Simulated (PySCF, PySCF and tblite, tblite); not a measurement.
# C7H8: conformers and averaged spectra, part 2 of 2

PySCF and tblite. Atoms count from 0. The steps go on from the part before.

## Step 9: Boltzmann average: properties at mPW1PW91/pcSseg-1 in tetrahydrofuran

The job: settings as JSON, then the geometry in Å.

```
{"job": {"study": "conf", "smiles": "C#C[C@@H]1C=CCC1", "search": {"seed": 9167, "n_embed": 60, "ff_keep": 14, "window": 2.5, "nmax": 3, "temps": [180, 220, 273.15, 298.15, 400], "t_ref": 298.15, "order": 0.0005, "w0": 100.0}, "level": {"nmr": {"xc": "mPW1PW91", "basis": "pcSseg-1", "solvent": "tetrahydrofuran"}, "sp": {"xc": "PBE0", "basis": "def2-SVP", "solvent": "tetrahydrofuran"}, "uv": {"xc": "CAM-B3LYP", "basis": "def2-SVPD", "nstates": 6, "ntriplets": 0, "solvent": "tetrahydrofuran"}}, "kind": "conf"}, "charge": 0, "multiplicity": 1}
C      2.968082    -0.280002     0.727241
C      1.921211    -0.054585     0.193019
C      0.640138     0.214192    -0.428564
C     -0.132331     1.299883     0.280644
C     -1.392577     0.958767     0.477561
C     -1.703585    -0.406892    -0.057942
C     -0.318436    -0.997883    -0.366142
H      3.890213    -0.478241     1.186179
H      0.822422     0.518944    -1.468480
H      0.338156     2.228053     0.554390
H     -2.150779     1.567530     0.939997
H     -2.313447    -0.321509    -0.962421
H     -2.261370    -1.012119     0.658141
H     -0.005957    -1.655262     0.446636
H     -0.306155    -1.572886    -1.290469
```

Output:

```text
conformer  sym    E(xTB)   E(DFT)   G(298.15 K)  weight  dipole/D
    1     C1      0.000    0.000    0.000   0.6202    1.208
    2     C1      0.011    0.245    0.290   0.3798    1.039

mean shielding (ppm) by class
class atoms           180 K      220 K   273.15 K   298.15 K      400 K
  0 C  0            111.297    111.278     111.26    111.254    111.237
  1 C  1             92.569     92.596     92.621     92.629     92.653
  2 C  2            147.822    147.836    147.849    147.854    147.867
  3 C  3             47.558     47.593     47.625     47.636     47.666
  4 C  4             44.482      44.47     44.459     44.456     44.445
  5 C  5            149.125    149.165      149.2    149.213    149.248
  6 C  6            151.269    151.289    151.307    151.314    151.332
  7 H  7             29.851      29.85      29.85      29.85     29.849
  8 H  8             28.013     28.018     28.022     28.024     28.028
  9 H  9             25.871     25.868     25.866     25.865     25.863
 10 H  10            25.608     25.608     25.607     25.607     25.607
 11 H  11            29.152     29.154     29.156     29.156     29.158
 12 H  12            29.054     29.047     29.041     29.039     29.034
 13 H  13             29.75     29.743     29.737     29.735     29.728
 14 H  14            29.298     29.305     29.311     29.313     29.319
```

Wall time 1.8 min (1 thread of Arm Neoverse V1, shared host). This counts the runs that the step sums up.

The search (ETKDG and KDG, MMFF94s, GFN2-xTB) embedded 60 structures, kept 2 distinct ones after the force field and 2 after xTB; 2 were carried on (window 2.5 kcal/mol at the search's own energies). Energies: PBE0/def2-SVP in tetrahydrofuran with D3(BJ).

Conformer by conformer (298 K):

```csv
no.,group,mirror pair,ΔE xTB,ΔE DFT,ΔG,weight (%),μ (D),"A, B, C (GHz)"
1,C1,no,0.00,0.00,0.00,62.0,1.21,"6.47, 1.95, 1.64"
2,C1,no,0.01,0.24,0.29,38.0,1.04,"5.35, 2.13, 1.87"
```

Energies in kcal/mol. ΔG holds xTB vibrations and rotation, symmetry numbers and mirror pairs.

Weights (%) by temperature:

| no. | 180 K | 220 K | 273 K | 298 K | 400 K |
| --- | --- | --- | --- | --- | --- |
| 1 | 69.2 | 65.9 | 63.0 | 62.0 | 59.2 |
| 2 | 30.8 | 34.1 | 37.0 | 38.0 | 40.8 |

Other ways of weighting, at the same temperature:

```
                      scheme    1   2  mean μ (D)
             DFT free energy   62  38        1.14
DFT energy, symmetry counted   60  40        1.14
            DFT energy alone   60  40        1.14
xTB energy, symmetry counted   50  50        1.12
             xTB free energy   52  48        1.13
       lowest conformer only  100   0        1.21
               equal weights   50  50        1.12
```

Shifts against references run at the same level (13C TMS 186.8, 1H TMS 31.74 ppm of shielding), by class of atoms, at 298 K:

```
atoms                           environment  no. 1  no. 2  average
   C4                             alkene CH  142.2  142.6    142.4
   C3                             alkene CH  139.6  138.5    139.2
   C1                         alkyne carbon   94.5   93.7     94.2
   C0                terminal alkyne carbon   75.3   75.9     75.6
   C2                        allylic sp3 CH   39.1   38.7     39.0
   C5                       allylic sp3 CH2   38.1   36.9     37.6
   C6                     sp3 CH2 in a ring   35.8   35.1     35.5
  H10              hydrogen on an alkene CH   6.13   6.14     6.14
   H9              hydrogen on an alkene CH   5.85   5.93     5.88
   H8         hydrogen on an allylic sp3 CH   3.78   3.63     3.72
  H12        hydrogen on an allylic sp3 CH2   2.63   2.83     2.70
  H11        hydrogen on an allylic sp3 CH2   2.61   2.55     2.59
  H14      hydrogen on an sp3 CH2 in a ring   2.51   2.30     2.43
  H13      hydrogen on an sp3 CH2 in a ring   1.93   2.14     2.01
   H7  hydrogen on a terminal alkyne carbon   1.89   1.91     1.89
```

Effective distances for nuclear Overhauser effects, ⟨r⁻⁶⟩^(−1/6) over all pairs of two classes (Å): H11···H12 1.76; H13···H14 1.77; H12···H13 2.36; H8···H14 2.37; H11···H14 2.37; H9···H10 2.60; H10···H12 2.63; H10···H11 2.65.

Lowest and brightest singlet by conformer (CAM-B3LYP/def2-SVPD in tetrahydrofuran): no. 1 6.69 and 7.08 eV; no. 2 6.66 and 7.06 eV.

## Step 10: Shieldings, conformer 1: WP04/pcSseg-1 in acetonitrile

The job: settings as JSON, then the geometry in Å.

```
{"job": {"xc": "WP04", "basis": "pcSseg-1", "solvent": "acetonitrile", "kind": "nmr", "pop": false}, "charge": 0, "multiplicity": 1}
C      2.968082    -0.280002     0.727241
C      1.921211    -0.054585     0.193019
C      0.640138     0.214192    -0.428564
C     -0.132331     1.299883     0.280644
C     -1.392577     0.958767     0.477561
C     -1.703585    -0.406892    -0.057942
C     -0.318436    -0.997883    -0.366142
H      3.890213    -0.478241     1.186179
H      0.822422     0.518944    -1.468480
H      0.338156     2.228053     0.554390
H     -2.150779     1.567530     0.939997
H     -2.313447    -0.321509    -0.962421
H     -2.261370    -1.012119     0.658141
H     -0.005957    -1.655262     0.446636
H     -0.306155    -1.572886    -1.290469
```

Output:

```text
coarse grid: 12568 points
cycle   1  E = -278.1366586261  dE =  8.643e-01  |g| = 6.403e-01  |ddm| = 3.769e+00
cycle   2  E = -278.1233701312  dE =  1.329e-02  |g| = 6.823e-01  |ddm| = 1.283e+00
cycle   3  E = -278.2467789128  dE = -1.234e-01  |g| = 7.649e-02  |ddm| = 7.257e-01
cycle   4  E = -278.2479746879  dE = -1.196e-03  |g| = 2.847e-02  |ddm| = 1.011e-01
cycle   5  E = -278.2481416001  dE = -1.669e-04  |g| = 1.394e-02  |ddm| = 3.173e-02
cycle   6  E = -278.2481833558  dE = -4.176e-05  |g| = 5.074e-03  |ddm| = 1.143e-02
cycle   7  E = -278.2481890329  dE = -5.677e-06  |g| = 1.661e-03  |ddm| = 4.348e-03
final grid: 121432 points
cycle   8  E = -278.3168694060  dE = -6.219e-05  |g| = 8.456e-03  |ddm| = 4.958e-02
cycle   9  E = -278.3168404435  dE =  2.896e-05  |g| = 1.361e-02  |ddm| = 1.827e-02
cycle  10  E = -278.3168858561  dE = -4.541e-05  |g| = 3.534e-03  |ddm| = 1.187e-02
cycle  11  E = -278.3168888790  dE = -3.023e-06  |g| = 4.308e-04  |ddm| = 2.618e-03
cycle  12  E = -278.3168889167  dE = -3.775e-08  |g| = 1.766e-04  |ddm| = 4.979e-04
cycle  13  E = -278.3168889234  dE = -6.702e-09  |g| = 6.752e-05  |ddm| = 1.668e-04
cycle  14  E = -278.3168889245  dE = -1.046e-09  |g| = 1.940e-05  |ddm| = 6.643e-05
cycle  15  E = -278.3168889246  dE = -9.527e-11  |g| = 2.090e-06  |ddm| = 1.826e-05
converged SCF energy = -278.3168889246

GIAO shielding tensors (ppm)
atom      isotropic    diamagn.    paramagn.     s11        s22        s33       span
  0 C      107.448     255.814    -148.366     35.481     38.735    248.128    212.647
  1 C       88.609     260.488    -171.878    -21.619     -9.691    297.138    318.756
  2 C      134.199     248.019    -113.821    111.003    141.498    150.096     39.093
  3 C       37.545     255.128    -217.583    -68.079     61.987    118.727    186.805
  4 C       34.701     255.626    -220.925    -73.051     46.042    131.111    204.162
  5 C      136.107     249.684    -113.577    110.321    140.845    157.156     46.835
  6 C      137.885     247.728    -109.843    107.729    143.576    162.351     54.622
  7 H       30.247      34.910      -4.663     25.171     25.324     40.246     15.075
  8 H       28.287      28.184       0.103     24.562     27.202     33.096      8.533
  9 H       26.364      31.386      -5.022     24.451     26.725     27.915      3.464
 10 H       26.098      30.809      -4.710     24.756     25.770     27.770      3.014
 11 H       29.441      29.007       0.434     25.492     27.514     35.316      9.825
 12 H       29.453      29.226       0.227     25.477     27.567     35.316      9.839
 13 H       30.077      30.829      -0.752     25.253     30.356     34.622      9.368
 14 H       29.568      29.618      -0.050     25.634     28.396     34.674      9.040
```

Run time: 16 s. Hardware: 1 thread of Arm Neoverse V1, shared host; peak memory 0.92 GiB.

This run: HOMO -8.28 eV, LUMO -1.68 eV; dipole 1.27 D.

## Step 11: Single-point energy, conformer 1: M06-2X/cc-pVDZ in acetonitrile

Changed since step 10:

```diff
@@ -1,2 +1,2 @@
-{"job": {"xc": "WP04", "basis": "pcSseg-1", "solvent": "acetonitrile", "kind": "nmr", "pop": false}, "charge": 0, "multiplicity": 1}
+{"job": {"xc": "M06-2X", "basis": "cc-pVDZ", "solvent": "acetonitrile", "kind": "sp"}, "charge": 0, "multiplicity": 1}
 C      2.968082    -0.280002     0.727241
```

Output:

```text
coarse grid: 56040 points
cycle   1  E = -271.3369752336  dE =  1.448e+00  |g| = 3.101e-01  |ddm| = 7.355e+00
cycle   2  E = -271.3575427429  dE = -2.057e-02  |g| = 1.879e-01  |ddm| = 1.072e+00
cycle   3  E = -271.3657780614  dE = -8.235e-03  |g| = 6.461e-02  |ddm| = 4.142e-01
cycle   4  E = -271.3665330365  dE = -7.550e-04  |g| = 3.600e-02  |ddm| = 1.328e-01
cycle   5  E = -271.3668574728  dE = -3.244e-04  |g| = 4.078e-03  |ddm| = 5.689e-02
cycle   6  E = -271.3668614683  dE = -3.995e-06  |g| = 1.192e-03  |ddm| = 9.534e-03
final grid: 121432 points
cycle   7  E = -271.3678649571  dE = -1.034e-05  |g| = 1.689e-03  |ddm| = 3.634e-02
cycle   8  E = -271.3678652611  dE = -3.040e-07  |g| = 1.544e-03  |ddm| = 6.030e-03
cycle   9  E = -271.3678658207  dE = -5.596e-07  |g| = 2.348e-04  |ddm| = 2.688e-03
cycle  10  E = -271.3678658310  dE = -1.031e-08  |g| = 1.548e-04  |ddm| = 6.253e-04
cycle  11  E = -271.3678658368  dE = -5.840e-09  |g| = 3.925e-05  |ddm| = 2.716e-04
cycle  12  E = -271.3678658372  dE = -3.786e-10  |g| = 1.189e-05  |ddm| = 7.688e-05
converged SCF energy = -271.3678658372
```

Wall time 13 s (1 thread of Arm Neoverse V1, shared host); peak memory 0.71 GiB.

In short: HOMO -8.23 eV, LUMO 1.55 eV; dipole 1.23 D.

## Step 12: Shieldings, conformer 2: WP04/pcSseg-1 in acetonitrile

The job: settings as JSON, then the geometry in Å.

```
{"job": {"xc": "WP04", "basis": "pcSseg-1", "solvent": "acetonitrile", "kind": "nmr", "pop": false}, "charge": 0, "multiplicity": 1}
C      2.769731     0.545958     0.534832
C      1.756814     0.385808    -0.081924
C      0.507100     0.200712    -0.799127
C     -0.474172     1.271129    -0.389087
C     -1.440819     0.787783     0.369617
C     -1.304689    -0.687741     0.597412
C     -0.209554    -1.109056    -0.395920
H      3.665067     0.681457     1.064281
H      0.720804     0.231948    -1.873272
H     -0.327782     2.298372    -0.673855
H     -2.243827     1.352703     0.811633
H     -2.242897    -1.218222     0.426579
H     -1.002297    -0.875178     1.631697
H      0.484732    -1.828466     0.035307
H     -0.662626    -1.559003    -1.280085
```

Output:

```text
coarse grid: 12568 points
cycle   1  E = -278.1353236875  dE =  8.644e-01  |g| = 6.424e-01  |ddm| = 3.727e+00
cycle   2  E = -278.1194636918  dE =  1.586e-02  |g| = 6.913e-01  |ddm| = 1.271e+00
cycle   3  E = -278.2459964137  dE = -1.265e-01  |g| = 7.902e-02  |ddm| = 7.219e-01
cycle   4  E = -278.2471460741  dE = -1.150e-03  |g| = 3.624e-02  |ddm| = 1.037e-01
cycle   5  E = -278.2473887248  dE = -2.427e-04  |g| = 1.936e-02  |ddm| = 3.610e-02
cycle   6  E = -278.2474742579  dE = -8.553e-05  |g| = 5.289e-03  |ddm| = 1.494e-02
cycle   7  E = -278.2474807186  dE = -6.461e-06  |g| = 1.715e-03  |ddm| = 5.144e-03
final grid: 121432 points
cycle   8  E = -278.3162940654  dE = -5.996e-05  |g| = 8.632e-03  |ddm| = 5.397e-02
cycle   9  E = -278.3162710896  dE =  2.298e-05  |g| = 1.287e-02  |ddm| = 1.822e-02
cycle  10  E = -278.3163118419  dE = -4.075e-05  |g| = 2.970e-03  |ddm| = 1.144e-02
cycle  11  E = -278.3163139656  dE = -2.124e-06  |g| = 5.259e-04  |ddm| = 2.225e-03
cycle  12  E = -278.3163140174  dE = -5.172e-08  |g| = 2.621e-04  |ddm| = 5.177e-04
cycle  13  E = -278.3163140331  dE = -1.577e-08  |g| = 7.144e-05  |ddm| = 2.198e-04
cycle  14  E = -278.3163140344  dE = -1.226e-09  |g| = 1.674e-05  |ddm| = 7.722e-05
cycle  15  E = -278.3163140344  dE = -7.321e-11  |g| = 2.097e-06  |ddm| = 1.781e-05
converged SCF energy = -278.3163140344

GIAO shielding tensors (ppm)
atom      isotropic    diamagn.    paramagn.     s11        s22        s33       span
  0 C      106.849     256.218    -149.368     35.501     40.322    244.725    209.224
  1 C       89.175     262.573    -173.399    -19.553    -10.791    297.867    317.420
  2 C      134.543     247.314    -112.771    114.975    140.242    148.411     33.436
  3 C       38.448     255.257    -216.809    -69.381     60.648    124.078    193.458
  4 C       34.257     255.323    -221.067    -73.489     45.521    130.738    204.227
  5 C      136.980     248.689    -111.710    111.754    140.253    158.933     47.179
  6 C      138.559     248.228    -109.669    111.731    142.809    161.136     49.405
  7 H       30.225      35.111      -4.886     25.208     25.360     40.108     14.900
  8 H       28.437      28.250       0.187     24.399     27.179     33.734      9.335
  9 H       26.291      31.302      -5.010     24.632     26.519     27.723      3.091
 10 H       26.088      30.758      -4.670     24.940     25.743     27.581      2.641
 11 H       29.506      28.698       0.808     25.390     27.578     35.549     10.159
 12 H       29.257      30.034      -0.777     25.785     27.424     34.562      8.777
 13 H       29.896      30.305      -0.409     26.217     29.049     34.422      8.205
 14 H       29.762      30.051      -0.289     24.853     28.509     35.924     11.071
```

Wall time 17 s (1 thread of Arm Neoverse V1, shared host); peak memory 0.92 GiB.

Key values: HOMO -8.30 eV, LUMO -1.75 eV; dipole 1.11 D.

## Step 13: Single-point energy, conformer 2: M06-2X/cc-pVDZ in acetonitrile

Changed since step 12:

```diff
@@ -1,2 +1,2 @@
-{"job": {"xc": "WP04", "basis": "pcSseg-1", "solvent": "acetonitrile", "kind": "nmr", "pop": false}, "charge": 0, "multiplicity": 1}
+{"job": {"xc": "M06-2X", "basis": "cc-pVDZ", "solvent": "acetonitrile", "kind": "sp"}, "charge": 0, "multiplicity": 1}
 C      2.769731     0.545958     0.534832
```

Output:

```text
coarse grid: 56040 points
cycle   1  E = -271.3360636759  dE =  1.450e+00  |g| = 3.111e-01  |ddm| = 7.306e+00
cycle   2  E = -271.3567554642  dE = -2.069e-02  |g| = 1.882e-01  |ddm| = 1.080e+00
cycle   3  E = -271.3651539249  dE = -8.398e-03  |g| = 6.174e-02  |ddm| = 4.122e-01
cycle   4  E = -271.3658256138  dE = -6.717e-04  |g| = 3.582e-02  |ddm| = 1.291e-01
cycle   5  E = -271.3661454050  dE = -3.198e-04  |g| = 4.237e-03  |ddm| = 5.582e-02
cycle   6  E = -271.3661497015  dE = -4.296e-06  |g| = 1.215e-03  |ddm| = 9.668e-03
final grid: 121432 points
cycle   7  E = -271.3674813273  dE = -1.019e-05  |g| = 1.727e-03  |ddm| = 3.518e-02
cycle   8  E = -271.3674815719  dE = -2.447e-07  |g| = 1.644e-03  |ddm| = 5.964e-03
cycle   9  E = -271.3674822004  dE = -6.284e-07  |g| = 2.747e-04  |ddm| = 2.758e-03
cycle  10  E = -271.3674822145  dE = -1.416e-08  |g| = 1.648e-04  |ddm| = 6.740e-04
cycle  11  E = -271.3674822213  dE = -6.726e-09  |g| = 4.069e-05  |ddm| = 2.813e-04
cycle  12  E = -271.3674822217  dE = -4.071e-10  |g| = 1.145e-05  |ddm| = 8.080e-05
converged SCF energy = -271.3674822217
```

It took 13 s on 1 thread of Arm Neoverse V1, shared host; peak memory 0.75 GiB.

This run: HOMO -8.27 eV, LUMO 1.48 eV; dipole 1.08 D.

## Step 14: The ensemble: properties at WP04/pcSseg-1 in acetonitrile

The job: settings as JSON, then the geometry in Å.

```
{"job": {"study": "conf", "smiles": "C#C[C@@H]1C=CCC1", "search": {"seed": 9167, "n_embed": 60, "ff_keep": 14, "window": 2.5, "nmax": 3, "temps": [180, 220, 273.15, 298.15, 400], "t_ref": 298.15, "order": 0.0005, "w0": 100.0}, "level": {"nmr": {"xc": "WP04", "basis": "pcSseg-1", "solvent": "acetonitrile"}, "sp": {"xc": "M06-2X", "basis": "cc-pVDZ", "solvent": "acetonitrile"}, "change": "WP04/pcSseg-1; solvent acetonitrile; energies M06-2X/cc-pVDZ", "top": 4}, "kind": "conf"}, "charge": 0, "multiplicity": 1}
C      2.968082    -0.280002     0.727241
C      1.921211    -0.054585     0.193019
C      0.640138     0.214192    -0.428564
C     -0.132331     1.299883     0.280644
C     -1.392577     0.958767     0.477561
C     -1.703585    -0.406892    -0.057942
C     -0.318436    -0.997883    -0.366142
H      3.890213    -0.478241     1.186179
H      0.822422     0.518944    -1.468480
H      0.338156     2.228053     0.554390
H     -2.150779     1.567530     0.939997
H     -2.313447    -0.321509    -0.962421
H     -2.261370    -1.012119     0.658141
H     -0.005957    -1.655262     0.446636
H     -0.306155    -1.572886    -1.290469
```

Output:

```text
conformer  sym    E(xTB)   E(DFT)   G(298.15 K)  weight  dipole/D
    1     C1      0.000    0.000    0.000   0.6186    1.233
    2     C1      0.011    0.241    0.286   0.3815    1.080

mean shielding (ppm) by class
class atoms           180 K      220 K   273.15 K   298.15 K      400 K
  0 C  0            107.262    107.243    107.226     107.22    107.203
  1 C  1             88.785     88.803     88.819     88.825     88.841
  2 C  2            134.306    134.317    134.327     134.33     134.34
  3 C  3             37.825     37.854      37.88     37.889     37.915
  4 C  4             34.563     34.549     34.536     34.531     34.519
  5 C  5            136.378    136.406    136.431     136.44    136.464
  6 C  6            138.095    138.116    138.135    138.142    138.161
  7 H  7              30.24     30.239     30.239     30.238     30.238
  8 H  8             28.334     28.338     28.343     28.344     28.348
  9 H  9             26.341     26.339     26.337     26.336     26.334
 10 H  10            26.095     26.095     26.094     26.094     26.094
 11 H  11            29.461     29.463     29.465     29.465     29.467
 12 H  12            29.392     29.386      29.38     29.378     29.373
 13 H  13            30.021     30.015      30.01     30.008     30.003
 14 H  14            29.628     29.634      29.64     29.642     29.647
```

Wall time 59 s (1 thread of Arm Neoverse V1, shared host). This counts the runs that the step sums up.

Against the first level, at 298 K (shifts, ppm; largest changes first):

```csv
atoms,mPW1PW91/pcSseg-1 in tetrahydrofuran,WP04/pcSseg-1 in acetonitrile,change
C1,94.2,87.1,-7.1
C0,75.6,68.7,-6.9
C2,39.0,41.6,+2.6
C6,35.5,37.8,+2.3
C5,37.6,39.5,+1.9
C3,139.2,138.0,-1.1
C4,142.4,141.4,-1.0
H10,6.14,5.88,-0.25
H9,5.88,5.64,-0.24
H7,1.89,1.74,-0.15
```

Weights: from PBE0/def2-SVP in tetrahydrofuran energies 1: 62 %, 2: 38 %; from M06-2X/cc-pVDZ in acetonitrile energies 1: 62 %, 2: 38 % (with a dispersion term where the level has one and the same thermal terms, so they don't follow from the SCF energies alone). Times: 1.8 min and 59 s.

## Step 15: Results

The summary covers parts 1 to 2.

| quantity | value |
| --- | --- |
| conformers | 2; the first in weight is no. 1 (C1), 62 % at 298 K |
| root-mean-square dipole | 1.15 D |
| averaged 13C shifts (mPW1PW91/pcSseg-1 in tetrahydrofuran) | 142.4, 139.2, 94.2, 75.6, 39.0, 37.6, 35.5 ppm |
| averaged 1H shifts (mPW1PW91/pcSseg-1 in tetrahydrofuran) | 6.14, 5.88, 3.72, 2.70, 2.59, 2.43, 2.01, 1.89 ppm |

In words: Conformer 1 leads with 62 % at 298 K, and its share goes from 69 % at 180 K to 59 % at 400 K. Among conformers over 5 %, H14 differs by 0.22 ppm, while the average moves by 0.02 ppm from 180 to 400 K. Going from mPW1PW91/pcSseg-1 in tetrahydrofuran to WP04/pcSseg-1 in acetonitrile moves C1 most, by 7.1 ppm; the energies behind both averages, dispersion terms included where typed, rank the same conformer first.
